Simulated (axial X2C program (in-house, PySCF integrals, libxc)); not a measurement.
# TsS: bond curves with and without spin–orbit coupling

Aim: find the lowest determinant of TsS, scan the bond at several levels and fit the constants, once spin-free and once with spin–orbit coupling.

The runs use an in-house X2C program for linear molecules on PySCF integrals; all-electron X2C, Ts dyall-cv3z, S dyall-av3z.

All values are calculated.

**1. The job**

File task.json:

```json
{
 "zs": [
  117,
  16
 ],
 "q": 0,
 "bas": [
  "dyall-cv3z",
  "dyall-av3z"
 ],
 "levels": [
  "PBE0",
  "HF",
  "PW91"
 ],
 "cc": true,
 "r0": 2.68,
 "thr": -1.0,
 "nmax": 90,
 "npts": 10,
 "nst": 2,
 "ntry": 6
}
```

Keys: zs atomic numbers; q charge; bas basis sets; levels methods (HF also brings MP2); cc coupled cluster on or off; r0 starting distance in Å; thr threshold in hartree for freezing inner shells (an s shell follows its p shell); nmax most natural virtual spinors; npts points asked for on the curve; nst determinants followed; ntry starts of the search.

Started as:

```
$ python so2c_b.py task.json out
```

Spin-free means the one-electron spin-free X2C Hamiltonian; two-component (2c) means X2C with spin–orbit coupling and atomic mean-field two-electron Coulomb and Gaunt terms. Basis: Ts dyall-cv3z contracted to [14s16p11d8f1g], S dyall-av3z contracted to [9s8p3d2f]; Gaussian nuclei, density fitting. Masses: Ts 294.000 u, S 31.972 u.

Notation: σ, π±, δ± give the projection m of an orbital's angular momentum (0, ±1, ±2), α and β its spin, Λ and M_S the sums; ω is the projection of a spinor's total angular momentum and Ω the sum. Logs are in hartree.

The results follow Hamiltonian by Hamiltonian and level by level.

**2. Which state to follow**

PBE0 moves the distance from 2.680 Å to 2.577 Å and compares determinants there.

Spin-free determinants:

```
ΔE (eV)             state                                          open shells
   0.00  M_S = 1/2, Λ = 1                  beyond closed shells: π+α, π+β, π-α
   1.25  M_S = 3/2, Λ = 0                   beyond closed shells: σα, π+α, π-α
   1.65  M_S = 1/2, Λ = 0                   beyond closed shells: σβ, π+α, π-α
   2.11  M_S = 1/2, Λ = 2                   beyond closed shells: σα, π+α, π+β
   2.11  M_S = 1/2, Λ = 0                   beyond closed shells: σα, π+β, π-α
   2.85  M_S = 3/2, Λ = 2  beyond closed shells: σα, 2 × π+α, 2 × π+β, 2 × π-α
   3.14  M_S = 1/2, Λ = 0                             beyond closed shells: σα
```

Two-component determinants:

| ΔE (eV) | state | open shells |
| --- | --- | --- |
| 0.00 | Ω = 3/2 | excess of +ω over −ω: ω = 3/2 |
| 0.82 | Ω = 1/2 | excess of +ω over −ω: ω = 1/2 |
| 1.47 | Ω = 1/2 | excess of +ω over −ω: ω = 1/2 |
| 1.93 | Ω = 1/2 | excess of +ω over −ω: 2 × ω = -1/2, ω = 3/2 |
| 2.06 | Ω = 5/2 | excess of +ω over −ω: 2 × ω = 1/2, ω = 3/2 |
| 2.31 | Ω = 7/2 | excess of +ω over −ω: ω = 1/2, 2 × ω = 3/2 |
| 2.50 | Ω = 5/2 | excess of +ω over −ω: ω = -1/2, 2 × ω = 3/2 |

**3. PBE0, spin-free**

State followed: M_S = 1/2, Λ = 1 (beyond closed shells: π+α, π+β, π-α). The scan is laid around 2.577 Å, a first estimate of the minimum, and this SCF restarts from the orbitals of the search.

Output at 2.577 Å:

```text
spin-free X2C-1e  PBE0
basis functions 244  fitting functions 1209  grid points 5083
iter        total energy     max residual
   1     -53449.794775841     1.68e-05
   2     -53449.794775850     1.50e-05
   3     -53449.794775858     8.34e-06
   4     -53449.794775862     4.95e-06
   5     -53449.794775865     6.21e-07
   6     -53449.794775865     2.79e-07
converged
one-electron -72273.71598275  Coulomb 19253.52131784  exact exchange -198.85983572  xc functional -615.14840051  nuclear repulsion 384.40812528
```

Along the bond, energies from the lowest point:

```csv
R (Å),E (eV),μ (D),HOMO (eV),LUMO (eV),iterations
2.242,0.6646,-2.68,-5.82,-3.95,11
2.345,0.2050,-2.69,-6.00,-4.10,11
2.422,0.0457,-2.67,-6.13,-4.20,12
2.500,0.0000,-2.61,-6.25,-4.29,12
2.577,0.0371,-2.54,-6.37,-4.37,6
2.667,0.1538,-2.43,-6.49,-4.44,13
2.757,0.3232,-2.32,-6.60,-4.51,14
2.873,0.5854,-2.17,-6.73,-4.57,14
3.015,0.9324,-2.00,-6.86,-4.61,14
3.221,1.3988,-1.64,-7.00,-4.85,16
```

Dipoles are positive if S is the positive end.

Outer orbitals at the reference distance:

```tsv
symmetry	occupied	ε (eV)	atomic character
σα	yes	-33.76	99% Ts d
σβ	yes	-33.75	99% Ts d
π+α	yes	-33.59	100% Ts d
π-α	yes	-33.59	100% Ts d
π+β	yes	-33.58	100% Ts d
π-β	yes	-33.57	100% Ts d
δ+α	yes	-33.33	100% Ts d
δ-α	yes	-33.33	100% Ts d
δ+β	yes	-33.29	100% Ts d
δ-β	yes	-33.26	100% Ts d
σα	yes	-26.80	85% Ts s, 6% S p, 4% S d
σβ	yes	-26.64	85% Ts s, 6% S p, 4% S d
σα	yes	-19.27	87% S s, 7% Ts p, 3% Ts d
σβ	yes	-18.24	86% S s, 8% Ts p, 3% Ts d
σα	yes	-9.79	55% S p, 38% Ts p, 4% S s
σβ	yes	-9.56	52% S p, 40% Ts p, 5% S s
π+α	yes	-8.76	60% S p, 37% Ts p
π-α	yes	-8.76	60% S p, 37% Ts p
π+β	yes	-8.27	54% Ts p, 42% S p, 3% S d
π-β	yes	-7.82	71% Ts p, 24% S p, 4% S d
π+α	yes	-6.95	55% Ts p, 38% S p, 3% S d
π-α	yes	-6.95	55% Ts p, 38% S p, 3% S d
π+β	yes	-6.37	56% S p, 38% Ts p, 3% Ts d
π-β	no	-4.37	73% S p, 21% Ts p, 4% Ts d
σα	no	-3.11	44% Ts p, 35% S p, 7% Ts d
σβ	no	-2.90	42% Ts p, 37% S p, 8% Ts d
σα	no	0.02	63% S s, 15% S p, 9% Ts s
```

PBE0 fields in the half plane through the axis: z from -2.4 to 4.8 Å across, distance from the axis 0.15 to 2.25 Å upwards; Ts lies at z = 0 and S at z = 2.577 Å; the ELF is damped to zero where the density is low.

log10 density (e/bohr³). Ten even steps from ' ' (-4.53 ) to '@' (2.08 ):
```
  ......::::::::::::::::::::::::::::::......      
  ....::::--------------::::::::::::::::::....    
....::::------======--------------------::::....  
..::::----==============------========----::::....
..::::--====++++++++++============++====----::::..
..::----==++++******++++====++++++++++====----::..
..::--====++**######**++++++++++****++++====--::..
..::--====++**%%@@%%**++++++++++%%%%**++====--::..
```

ELF. Ten even steps from '0' (0.00 ) to '9' (0.90 ):
```
0001245665310000111100000
0012467776520001344320000
0013567777631114677642000
0013567776642236898863100
0013566555543368999974200
0013455555444578999985200
0013455656534684014985200
0013456555644770991785200
```

Re = 2.500 Å, ωe = 360 cm⁻¹, ωexe = 1.1 cm⁻¹, Be = 0.09357 cm⁻¹, De = 2.13 eV, μ = -2.61 D.

**4. HF, spin-free**

The SCF at the reference distance of 2.577 Å:

```text
spin-free X2C-1e  HF
basis functions 244  fitting functions 1209  grid points 5083
iter        total energy     max residual
   1     -53431.225882520     4.55e+00
   2     -53431.285382762     1.48e-02
   3     -53431.288127832     5.39e-03
   4     -53431.289300144     3.88e-03
   5     -53431.289877885     3.00e-03
   6     -53431.290547147     1.36e-03
   7     -53431.290736718     5.61e-04
   8     -53431.290765555     4.48e-04
   9     -53431.290783278     3.41e-04
  10     -53431.290798615     2.86e-04
  11     -53431.290826237     1.81e-04
  12     -53431.290841563     5.09e-05
  13     -53431.290842474     2.13e-05
  14     -53431.290842538     3.55e-06
  15     -53431.290842541     1.42e-06
  16     -53431.290842541     4.12e-07
converged
one-electron -72271.96555185  Coulomb 19251.74208912  exact exchange -795.47550508  xc functional 0.00000000  nuclear repulsion 384.40812528
```

No constants are quoted: fits of two degrees disagree.

**5. PW91, spin-free**

Output at 2.577 Å:

```text
spin-free X2C-1e  PW91
basis functions 244  fitting functions 1209  grid points 5083
iter        total energy     max residual
   1     -53456.659853410     1.50e+00
   2     -53456.666407148     1.50e-02
   3     -53456.633026842     2.33e-02
   4     -53456.668261752     3.58e-03
   5     -53456.668646209     1.74e-03
   6     -53456.668779342     2.14e-04
   7     -53456.668780845     6.05e-05
   8     -53456.668780963     1.88e-05
   9     -53456.668780978     2.52e-06
  10     -53456.668780978     1.12e-06
converged
one-electron -72273.56354648  Coulomb 19253.41884000  exact exchange 0.00000000  xc functional -820.93219977  nuclear repulsion 384.40812528
```

Re = 2.523 Å, ωe = 348 cm⁻¹, ωexe = 1.07 cm⁻¹, Be = 0.09181 cm⁻¹, De = 2.51 eV, μ = -2.76 D.

**6. Correlated methods, spin-free**

Correlated methods: 13 electrons correlated (frozen shells, counted by type: Ts 6 s, 5 p, 4 d, 2 f; S 2 s, 1 p), 245 virtual spinors in MP2, 90 natural virtuals in coupled cluster.

Output of the correlated part at 2.577 Å:

```text
correlated 13  virtual 245  natural virtual 90  E(MP2) -0.266437529  MP2 remainder -0.013110204
iter   CCSD correlation   residual
   1     -0.272819263   1.23e-01
   2     -0.281161506   5.26e-02
   3     -0.283056089   2.76e-02
   4     -0.283537269   1.74e-02
   5     -0.284011292   9.45e-03
   6     -0.284076117   3.61e-03
   7     -0.284095674   1.36e-03
   8     -0.284101998   6.03e-04
   9     -0.284095859   2.81e-04
  10     -0.284097587   1.20e-04
  11     -0.284096935   3.84e-05
  12     -0.284097460   1.39e-05
  13     -0.284097455   5.51e-06
(T) -0.013270247  T1 0.0459  D1 0.1500  max T2 0.122
```

T1 in the output is the amplitude norm over the root of the electron number; divide by √2 for the Lee–Taylor value.

MP2: No constants are quoted: the reference is strongly spin-contaminated.

CCSD: Re = 2.539 Å, ωe = 340 cm⁻¹, Be = 0.0907 cm⁻¹, De = 1.69 eV. T1 at Re = 0.032 (Lee–Taylor, the printed value over √2).

CCSD(T): Re = 2.540 Å, ωe = 339 cm⁻¹, Be = 0.09063 cm⁻¹, De = 1.85 eV. T1 at Re = 0.032 (Lee–Taylor, the printed value over √2).

**7. A higher determinant, spin-free**

State: M_S = 3/2, Λ = 0 (beyond closed shells: σα, π+α, π-α).

Output at the reference distance:

```text
spin-free X2C-1e  PBE0
basis functions 244  fitting functions 1209  grid points 5083
iter        total energy     max residual
   1     -53449.748708957     2.58e-06
   2     -53449.748708957     3.25e-06
converged
one-electron -72273.98958972  Coulomb 19253.86103862  exact exchange -198.86540729  xc functional -615.16287584  nuclear repulsion 384.40812528
```

```csv
R (Å),E above the lowest PBE0 point (eV)
2.242,2.919
2.345,2.131
2.422,1.735
2.500,1.464
2.577,1.291
2.667,1.181
2.757,1.145
2.873,1.173
3.015,1.278
```

Re = 2.769 Å, ωe = 239.7 cm⁻¹, ωexe = 1.07 cm⁻¹, Be = 0.07623 cm⁻¹, μ = -0.58 D. Te = 1.14 eV.

**8. The spin-free curves together**

Energy (eV) of the followed determinant, spin-free, from each level's lowest point:

```csv
R (Å),PBE0,HF,MP2 (spin-contaminated),CCSD,CCSD(T),PW91
2.242,0.665,0.907,0.695,n/a,n/a,0.758
2.345,0.205,0.357,0.231,0.288,0.290,0.259
2.422,0.046,0.131,0.062,0.087,0.089,0.072
2.500,0.000,0.022,0.000,0.001,0.002,0.000
2.577,0.037,0.000,0.024,0.000,0.000,0.013
2.667,0.154,0.047,0.171,0.080,0.079,0.105
2.757,0.323,0.120,0.443,0.230,0.228,0.253
2.873,0.585,0.204,0.781,n/a,n/a,0.492
3.015,0.932,0.283,1.091,n/a,n/a,0.821
3.221,1.399,0.359,1.383,n/a,n/a,1.302
```

**9. PBE0, 2c**

State followed: Ω = 3/2 (excess of +ω over −ω: ω = 3/2). The scan is laid around 2.577 Å, a first estimate of the minimum, and this SCF restarts from the orbitals of the search.

The SCF at the reference distance of 2.577 Å:

```text
two-component X2C + atomic mean field  PBE0
basis functions 244  fitting functions 1209  grid points 5083
iter        total energy     max residual
   1     -53808.596332712     4.39e-06
   2     -53808.596332712     7.20e-06
converged
one-electron -72611.60576707  Coulomb 19312.77721088  exact exchange -200.18870929  xc functional -620.60308826  nuclear repulsion 384.40812528  atomic mean-field constant -73.38410426
```

Along the bond, energies from the lowest point:

```csv
R (Å),E (eV),μ (D),HOMO (eV),LUMO (eV),iterations
2.242,1.0000,-4.90,-5.11,-2.90,11
2.345,0.4075,-5.19,-5.27,-3.06,12
2.422,0.1590,-5.35,-5.39,-3.17,12
2.500,0.0337,-5.46,-5.51,-3.27,12
2.577,0.0000,-5.53,-5.62,-3.37,2
2.667,0.0438,-5.54,-5.73,-3.46,13
2.757,0.1487,-5.51,-5.82,-3.53,13
2.873,0.3361,-5.41,-5.91,-3.60,14
3.015,0.6008,-5.29,-5.97,-3.63,15
3.221,0.9891,-5.17,-6.03,-3.77,16
```

Dipoles are positive if S is the positive end.

Outer spinors at the reference distance:

| ω | occupied | ε (eV) | atomic character | λ mixture |
| --- | --- | --- | --- | --- |
| 1/2 | yes | -30.80 | 99% Ts d | 59% σ, 41% π |
| -1/2 | yes | -30.80 | 99% Ts d | 60% σ, 40% π |
| 3/2 | yes | -30.71 | 100% Ts d | 79% π, 21% δ |
| -3/2 | yes | -30.69 | 100% Ts d | 80% π, 20% δ |
| 5/2 | yes | -30.67 | 100% Ts d | 100% δ |
| -5/2 | yes | -30.58 | 100% Ts d | 100% δ |
| 1/2 | yes | -26.87 | 85% Ts s, 6% S p, 4% S d | 100% σ |
| -1/2 | yes | -26.62 | 85% Ts s, 6% S p, 4% S d | 100% σ |
| 1/2 | yes | -18.16 | 81% S s, 14% Ts p, 3% Ts d | 98% σ, 2% π |
| -1/2 | yes | -17.44 | 76% S s, 19% Ts p, 3% Ts d | 95% σ, 5% π |
| -1/2 | yes | -14.33 | 79% Ts p, 13% S s, 4% S p | 62% π, 38% σ |
| 1/2 | yes | -14.29 | 82% Ts p, 8% S s, 5% S p | 61% π, 39% σ |
| 1/2 | yes | -7.81 | 56% S p, 39% Ts p, 2% S s | 74% σ, 26% π |
| -1/2 | yes | -7.75 | 57% S p, 38% Ts p, 3% S s | 68% σ, 32% π |
| 3/2 | yes | -7.49 | 64% S p, 33% Ts p | 100% π |
| -1/2 | yes | -6.71 | 91% S p, 5% Ts p, 3% Ts d | 88% π, 12% σ |
| -3/2 | yes | -6.50 | 51% Ts p, 45% S p, 3% S d | 100% π |
| 1/2 | yes | -6.14 | 94% S p, 3% Ts d | 93% π, 7% σ |
| 3/2 | yes | -5.62 | 58% Ts p, 34% S p, 3% Ts d | 100% π |
| -3/2 | no | -3.37 | 52% S p, 40% Ts p, 4% Ts d | 100% π |
| 1/2 | no | -2.50 | 49% Ts p, 32% S p, 6% Ts s | 85% σ, 15% π |
| -1/2 | no | -2.34 | 46% Ts p, 34% S p, 7% Ts d | 88% σ, 12% π |
| 1/2 | no | -0.12 | 50% S s, 20% S p, 14% Ts p | 93% σ, 7% π |

PBE0 fields in the half plane through the axis: z from -2.4 to 4.8 Å across, distance from the axis 0.15 to 2.25 Å upwards; Ts lies at z = 0 and S at z = 2.577 Å; the ELF is damped to zero where the density is low.

log10 density (e/bohr³). Ten even steps from '0' (-4.40 ) to '9' (2.08 ):
```
0011222222222222222111000
0112223333322222222221100
1122333333333333333322110
1123334444433334444332211
1223344555444444444433221
1233455666554445555443321
1233456777654455565543321
1234456898655555886544321
```

ELF. Ten even steps from ' ' (0.00 ) to '@' (0.88 ):
```
      ..::--======--::..      ....::....          
      ::--==++++++==--..    ..--======--::..      
    ..::==++++****++--::....--++**##**++==::      
    ..::==++******++==--::--++##%%@@%%%%**==..    
    ..--==++******++++--::==##@@@@@@@@@@##++::..  
    ..--++++++++++++++==--++%%@@@@@@@@@@%%**--..  
    ..--++****++++++**==--**%%++  ..==@@%%**--..  
    ..--++**++**++****==--**##  @@@@..##%%##--..  
```

Re = 2.573 Å, ωe = 327 cm⁻¹, ωexe = 1.27 cm⁻¹, Be = 0.08831 cm⁻¹, De = 2.09 eV, μ = -5.52 D.

**10. HF, 2c**

The SCF at the reference distance of 2.577 Å:

```text
two-component X2C + atomic mean field  HF
basis functions 244  fitting functions 1209  grid points 5083
iter        total energy     max residual
   1     -53788.559372308     4.55e+00
   2     -53788.617204485     2.25e-02
   3     -53788.618766758     5.21e-03
   4     -53788.619691880     4.23e-03
   5     -53788.620356534     4.02e-03
   6     -53788.621364634     3.69e-03
   7     -53788.623310914     2.70e-03
   8     -53788.624940666     7.40e-04
   9     -53788.624937303     5.40e-04
  10     -53788.624995462     2.28e-04
  11     -53788.625005544     9.51e-05
  12     -53788.625007121     6.96e-05
  13     -53788.625007782     5.19e-05
  14     -53788.625008343     2.35e-05
  15     -53788.625008421     1.90e-05
  16     -53788.625008495     1.37e-05
  17     -53788.625008573     5.30e-06
  18     -53788.625008598     1.72e-06
  19     -53788.625008600     6.42e-07
converged
one-electron -72609.79112381  Coulomb 19310.90297800  exact exchange -800.76088381  xc functional 0.00000000  nuclear repulsion 384.40812528  atomic mean-field constant -73.38410426
```

No constants are quoted: the solution changes its character somewhere along the scan, so the fit is set aside.

**11. PW91, 2c**

Output at 2.577 Å:

```text
two-component X2C + atomic mean field  PW91
basis functions 244  fitting functions 1209  grid points 5083
iter        total energy     max residual
   1     -53816.079227564     1.50e+00
   2     -53816.087489978     1.83e-02
   3     -53816.087120314     3.31e-03
   4     -53816.082211678     1.30e-02
   5     -53816.087537154     1.38e-03
   6     -53816.087585011     2.83e-04
   7     -53816.087587340     4.96e-05
   8     -53816.087587393     2.16e-05
   9     -53816.087587409     2.05e-06
  10     -53816.087587410     1.80e-06
converged
one-electron -72611.90436704  Coulomb 19313.14187580  exact exchange 0.00000000  xc functional -828.34911720  nuclear repulsion 384.40812528  atomic mean-field constant -73.38410426
```

Re = 2.604 Å, ωe = 313 cm⁻¹, ωexe = 1.04 cm⁻¹, Be = 0.08622 cm⁻¹, De = 2.51 eV, μ = -5.39 D.

**12. Correlated methods, 2c**

Correlated methods: 13 electrons correlated (frozen shells, counted by type: Ts 6 s, 5 p, 4 d, 2 f; S 2 s, 1 p), 245 virtual spinors in MP2, 90 natural virtuals in coupled cluster.

Output of the correlated part at 2.577 Å:

```text
correlated 13  virtual 245  natural virtual 90  E(MP2) -0.256101099  MP2 remainder -0.014234257
iter   CCSD correlation   residual
   1     -0.260031492   1.26e-01
   2     -0.267884000   5.97e-02
   3     -0.270558921   3.75e-02
   4     -0.271934401   2.55e-02
   5     -0.272713259   1.14e-02
   6     -0.272799760   3.56e-03
   7     -0.272846544   1.32e-03
   8     -0.272838534   5.42e-04
   9     -0.272837190   2.38e-04
  10     -0.272838386   9.63e-05
  11     -0.272839090   4.27e-05
  12     -0.272839333   1.89e-05
  13     -0.272839351   9.89e-06
(T) -0.013524523  T1 0.0696  D1 0.2301  max T2 0.096
```

MP2: No constants are quoted: the reference changes its character somewhere along the scan, so the fit is set aside.

CCSD: No constants are quoted: the reference changes its character somewhere along the scan, so the fit is set aside.

CCSD(T): No constants are quoted: the reference changes its character somewhere along the scan, so the fit is set aside.

**13. A higher determinant, 2c**

State: Ω = 1/2 (excess of +ω over −ω: ω = 1/2).

Output at the reference distance:

```text
two-component X2C + atomic mean field  PBE0
basis functions 244  fitting functions 1209  grid points 5083
iter        total energy     max residual
   1     -53808.566374670     2.77e-06
   2     -53808.566374671     2.38e-06
converged
one-electron -72613.18846307  Coulomb 19314.40061398  exact exchange -200.19796359  xc functional -620.60458301  nuclear repulsion 384.40812528  atomic mean-field constant -73.38410426
```

```csv
R (Å),E above the lowest PBE0 point (eV)
2.242,2.391
2.345,1.628
2.422,1.243
2.500,0.981
2.577,0.815
2.667,0.716
2.757,0.694
2.873,0.745
3.015,0.888
```

Re = 2.743 Å, ωe = 260.8 cm⁻¹, ωexe = 0.828 cm⁻¹, Be = 0.07768 cm⁻¹, μ = -3.88 D. Te = 0.69 eV.

**14. The 2c curves together**

Energy (eV) of the followed determinant, 2c, from each level's lowest point:

```csv
R (Å),PBE0,HF (jumps),MP2 (its reference jumps),CCSD (its reference jumps),CCSD(T) (its reference jumps),PW91
2.242,1.000,1.381,0.780,n/a,n/a,1.127
2.345,0.407,0.748,0.192,0.461,0.451,0.494
2.422,0.159,0.442,0.063,0.197,0.188,0.215
2.500,0.034,0.227,0.015,0.057,0.052,0.061
2.577,0.000,0.091,0.000,0.000,0.000,0.000
2.667,0.044,0.012,0.026,0.006,0.013,0.015
2.757,0.149,0.000,0.105,0.068,0.083,0.096
2.873,0.336,0.041,0.314,0.211,0.237,0.262
3.015,0.601,0.110,0.638,n/a,n/a,0.515
3.221,0.989,0.193,1.002,n/a,n/a,0.910
```

The whole job took 7.1 min on 1 thread of Arm Neoverse N1, shared host; peak memory 0.94 GiB.

**15. Results**

Lowest determinant that the search found at its distance, spin-free: M_S = 1/2, Λ = 1 (beyond closed shells: π+α, π+β, π-α).

Lowest determinant that the search found at its distance, 2c: Ω = 3/2 (excess of +ω over −ω: ω = 3/2).

```csv
Hamiltonian,level,Re (Å),ωe (cm⁻¹),De (eV),μ (D)
spin-free,PBE0,2.500,360,2.13,-2.61
spin-free,CCSD,2.539,340,1.69,n/a
spin-free,CCSD(T),2.540,339,1.85,n/a
spin-free,PW91,2.523,348,2.51,-2.76
2c,PBE0,2.573,327,2.09,-5.52
2c,PW91,2.604,313,2.51,-5.39
```

Dipoles are positive if S is the positive end. No constants: spin-free HF (fits of two degrees disagree); spin-free MP2 (the reference is strongly spin-contaminated); 2c HF (the solution changes its character somewhere along the scan, so the fit is set aside); 2c MP2 (the reference changes its character somewhere along the scan, so the fit is set aside); 2c CCSD (the reference changes its character somewhere along the scan, so the fit is set aside); 2c CCSD(T) (the reference changes its character somewhere along the scan, so the fit is set aside).

Time per point (s) on 1 thread of Arm Neoverse N1, shared host (2c runs); the times are rough: PBE0 2.9, PW91 0.79.

What this shows: At PBE0, going from spin-free to two-component changes Re by +73 mÅ, ωe by -9.3 %; at least one of these shifts is too large to ignore. It costs about 1.6 times the time. De moves by -0.05 eV; both De rest on single-determinant atoms, which can miss part of an open shell's spin–orbit lowering.

De refers to Ts + S, each in the lowest determinant found, which need not be this curve's own limit. The state is a single determinant with fixed occupations, the lowest that a limited PBE0 search found. De is counted from the lowest determinant-based energies of the atoms at the same level, without counterpoise correction. Density functionals use the spin component along the axis (collinear). CCSD and (T) use frozen natural virtuals with an MP2 correction for the truncation. The spin-free determinant is spin-contaminated at some levels. With the outer-core shells frozen, correlated bond lengths of heavy atoms tend to come out a few hundredths of an ångström too long. T1 at Re is 0.032 (Lee–Taylor), above the customary mark of 0.02.
